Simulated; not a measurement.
## CH4BClS, SMILES SBCCl: a rigid scan of one bond angle

Program: an electronic-structure code through its Python package.

`bend.py`
```python
"""Bending curve of CH4BClS."""

from dataclasses import dataclass

import dft as az
from ase import Atoms


@dataclass(frozen=True)
class Settings:
    basis: str = "cc-pVDZ"
    xc: str = "PBE0"
    force_tol: float = 0.02


settings = Settings()

atoms = Atoms(["S", "B", "C", "Cl", "H", "H", "H", "H"], positions=[
    [-0.49, 1.7827, -0.956],
    [-0.0317, 0.595, 0.361],
    [0.4571, -0.8433, -0.067],
    [0.9691, -1.7808, 1.3945],
    [-1.8658, 1.3591, -0.9714],
    [-0.1024, 0.9252, 1.4983],
    [-0.2763, -1.3685, -0.62],
    [1.4322, -0.7264, -0.6952],
])

# relax first, so that the scan starts from a minimum
first = (
    az.Crystal.molecule_from_ase(atoms).calculation()
    .basis(gaussian=settings.basis)
    .functional(settings.xc)
    .relax(force_tolerance=settings.force_tol, max_steps=80)
)
atoms.positions = first.run().report["positions_ang"]

rows = []
for angle in [90, 100, 110, 120, 135, 150, 165, 179]:
    bent = atoms.copy()
    bent.set_angle(1, 0, 4, angle, indices=[4])
    setup = (
        az.Crystal.molecule_from_ase(bent).calculation()
        .basis(gaussian=settings.basis)
        .functional(settings.xc)
    )
    rows.append((angle, setup.run().report["free_energy_ev"]))
floor = min(e for _, e in rows)
for angle, e in rows:
    print(f"angle B1-S0-H4 = {angle:3d} deg   {1000 * (e - floor):9.1f} meV")
```

```console
$ python bend.py
angle B1-S0-H4 =  90 deg        45.6 meV
angle B1-S0-H4 = 100 deg         0.0 meV
angle B1-S0-H4 = 110 deg        87.2 meV
angle B1-S0-H4 = 120 deg       293.8 meV
angle B1-S0-H4 = 135 deg       782.7 meV
angle B1-S0-H4 = 150 deg      1390.9 meV
angle B1-S0-H4 = 165 deg      1941.3 meV
angle B1-S0-H4 = 179 deg      2192.4 meV
```

Notes:
- These settings explore the input space; basis and method may be short of convergence.
- The scan is rigid, and the energies are electronic, in a modest basis. The zero is the lowest point of the grid, which needn't be the minimum.
- Run time: 91 s on 1 thread of Arm Neoverse V2 (shared host), peak memory 0.24 GiB.
